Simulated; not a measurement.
# H4INSi: interaction energy of a dimer with the counterpoise correction from a Python script

How strongly do two molecules of H4INSi bind, and how much of that is basis error? Wanted for H4INSi: the interaction energy of a dimer with the counterpoise correction.

Program: an electronic-structure code through its Python package. Level of theory: r2SCAN/def2-SVPD. These are calculated values, not measurements.

### 1 Starting point

Bond lengths: N1–Si2 1.644 Å, Si2–I3 2.416 Å, N1–H4 0.989 Å, N1–H5 1.071 Å, Si2–H6 1.490 Å, Si2–H7 1.495 Å. Angles: N1–Si2–I3 105.7°, N1–Si2–H6 109.5°, N1–Si2–H7 106.9°, I3–Si2–H6 113.2°, I3–Si2–H7 110.8°, H6–Si2–H7 110.4°, Si2–N1–H4 109.9°, Si2–N1–H5 110.0°, H4–N1–H5 103.2°.

The script holds or builds the structure itself.

### 2 The script

dimer_h4insi.py

```python
import dft

BASIS = "def2-SVPD"
FUNCTIONAL = "r2scan"

FIRST = [
    ("N", (-1.0137, 0.0345, -0.3613)),
    ("Si", (0.4594, 0.1137, 0.3652)),
    ("I", (0.8766, -2.0979, 1.2425)),
    ("H", (-0.9925, -0.6301, -1.094)),
    ("H", (-1.2204, 0.9531, -0.8711)),
    ("H", (0.4387, 1.1685, 1.4171)),
    ("H", (1.4517, 0.458, -0.6986)),
]
SECOND = [
    ("N", (3.985, 1.6349, 0.2801)),
    ("Si", (4.2164, 0.093, 0.8026)),
    ("I", (3.4734, 0.062, 3.1009)),
    ("H", (3.0253, 1.8692, 0.3367)),
    ("H", (4.1907, 1.7008, -0.7686)),
    ("H", (5.6512, -0.2754, 0.6442)),
    ("H", (3.3556, -0.7879, -0.0448)),
]

def energy(atoms, ghosts=()):
    molecule = dft.Crystal.molecule()
    for symbol, xyz in atoms:
        molecule = molecule.atom(symbol, xyz)
    calc = (
        molecule.calculation()
        .basis(gaussian=BASIS)
        .functional(FUNCTIONAL)
    )
    deck = calc.input()
    if ghosts:
        deck = deck.set(dft.key.basis.gaussian.ghost_atoms, [{"symbol": s, "position_ang": list(xyz)} for s, xyz in ghosts])
    return dft.Session.from_dict(deck).plan().execute().report["free_energy_ev"]


def main() -> None:
    both = energy(FIRST + SECOND)
    alone = energy(FIRST) + energy(SECOND)
    ghosted = energy(FIRST, SECOND) + energy(SECOND, FIRST)
    print(f"dimer {both:.6f} eV")
    print(f"interaction, uncorrected   {96.485332 * (both - alone):8.3f} kJ/mol")
    print(f"interaction, counterpoise  {96.485332 * (both - ghosted):8.3f} kJ/mol")
    print(f"basis-set superposition    {96.485332 * (alone - ghosted):8.3f} kJ/mol")


if __name__ == "__main__":
    main()
```

### 3 The calls as engine input

The engine receives this input (first run):

```yaml
crystal:
  periodic: [false, false, false]
  atoms:
    - { symbol: "N", position_ang: [-1.0137, 0.0345, -0.3613] }
    - { symbol: Si, position_ang: [0.4594, 0.1137, 0.3652] }
    - { symbol: I, position_ang: [0.8766, -2.0979, 1.2425] }
    - { symbol: H, position_ang: [-0.9925, -0.6301, -1.094] }
    - { symbol: H, position_ang: [-1.2204, 0.9531, -0.8711] }
    - { symbol: H, position_ang: [0.4387, 1.1685, 1.4171] }
    - { symbol: H, position_ang: [1.4517, 0.458, -0.6986] }
    - { symbol: "N", position_ang: [3.985, 1.6349, 0.2801] }
    - { symbol: Si, position_ang: [4.2164, 0.093, 0.8026] }
    - { symbol: I, position_ang: [3.4734, 0.062, 3.1009] }
    - { symbol: H, position_ang: [3.0253, 1.8692, 0.3367] }
    - { symbol: H, position_ang: [4.1907, 1.7008, -0.7686] }
    - { symbol: H, position_ang: [5.6512, -0.2754, 0.6442] }
    - { symbol: H, position_ang: [3.3556, -0.7879, -0.0448] }
basis:
  gaussian:
    orbitals: def2-SVPD
hamiltonian:
  xc: r2scan
```

### 4 The run

On the command line:

```
python dimer_h4insi.py
```

Output:

```text
dimer -35065.918992 eV
interaction, uncorrected     10.878 kJ/mol
interaction, counterpoise    16.146 kJ/mol
basis-set superposition       5.268 kJ/mol
```

It took 99 s on 1 thread of Arm Neoverse V2, shared host; peak memory 0.48 GiB.

### 5 What changed from run to run

The engine's inputs for some of the other runs:

Run 2, against run 1:

```diff
@@ -11,7 +10,0 @@
-    - { symbol: "N", position_ang: [3.985, 1.6349, 0.2801] }
-    - { symbol: Si, position_ang: [4.2164, 0.093, 0.8026] }
-    - { symbol: I, position_ang: [3.4734, 0.062, 3.1009] }
-    - { symbol: H, position_ang: [3.0253, 1.8692, 0.3367] }
-    - { symbol: H, position_ang: [4.1907, 1.7008, -0.7686] }
-    - { symbol: H, position_ang: [5.6512, -0.2754, 0.6442] }
-    - { symbol: H, position_ang: [3.3556, -0.7879, -0.0448] }
```

Run 3, against run 1:

```diff
@@ -4,7 +3,0 @@
-    - { symbol: "N", position_ang: [-1.0137, 0.0345, -0.3613] }
-    - { symbol: Si, position_ang: [0.4594, 0.1137, 0.3652] }
-    - { symbol: I, position_ang: [0.8766, -2.0979, 1.2425] }
-    - { symbol: H, position_ang: [-0.9925, -0.6301, -1.094] }
-    - { symbol: H, position_ang: [-1.2204, 0.9531, -0.8711] }
-    - { symbol: H, position_ang: [0.4387, 1.1685, 1.4171] }
-    - { symbol: H, position_ang: [1.4517, 0.458, -0.6986] }
```

Run 5, against run 1:

```diff
@@ -4,7 +3,0 @@
-    - { symbol: "N", position_ang: [-1.0137, 0.0345, -0.3613] }
-    - { symbol: Si, position_ang: [0.4594, 0.1137, 0.3652] }
-    - { symbol: I, position_ang: [0.8766, -2.0979, 1.2425] }
-    - { symbol: H, position_ang: [-0.9925, -0.6301, -1.094] }
-    - { symbol: H, position_ang: [-1.2204, 0.9531, -0.8711] }
-    - { symbol: H, position_ang: [0.4387, 1.1685, 1.4171] }
-    - { symbol: H, position_ang: [1.4517, 0.458, -0.6986] }
@@ -20,0 +14,8 @@
+    ghost_atoms:
+      - { symbol: "N", position_ang: [-1.0137, 0.0345, -0.3613] }
+      - { symbol: Si, position_ang: [0.4594, 0.1137, 0.3652] }
+      - { symbol: I, position_ang: [0.8766, -2.0979, 1.2425] }
+      - { symbol: H, position_ang: [-0.9925, -0.6301, -1.094] }
+      - { symbol: H, position_ang: [-1.2204, 0.9531, -0.8711] }
+      - { symbol: H, position_ang: [0.4387, 1.1685, 1.4171] }
+      - { symbol: H, position_ang: [1.4517, 0.458, -0.6986] }
```

### 6 The engine's runs

From the records of these 5 runs:

```
run     system  ghost atoms  energy (eV)  SCF cycles  CPU time (s)
  1  H8I2N2Si2      not set  -35065.9190          19            37
  2     H4INSi      not set  -17533.0158          17           6.6
  3     H4INSi      not set  -17533.0159          17           6.6
  4     H4INSi  a list of 7  -17533.0452          17            26
  5     H4INSi  a list of 7  -17533.0411          17            22
```

Totals carry meaning only in balanced differences at one level of theory.

### 7 Outcome

```
                        quantity          value
 interaction energy, uncorrected  10.878 kJ/mol
interaction energy, counterpoise  16.146 kJ/mol
                   runs compared              5
```

What this shows: The pair is unbound at this geometry and level. Uncorrected it is 10.878 kJ/mol, with the counterpoise correction 16.146 kJ/mol; the difference, 5.27 kJ/mol, is the superposition error. The pose is repulsive. Notes:
- The dimer is a generated trial pose of unrelaxed monomers, not a minimum, so the figure is no binding energy, and the basis set is small.
- def2 sets replace the cores of elements past krypton by effective core potentials.
- This level lacks the dispersion part of the attraction (electrostatics and induction are there), which can decide the sign where the interaction is weak.
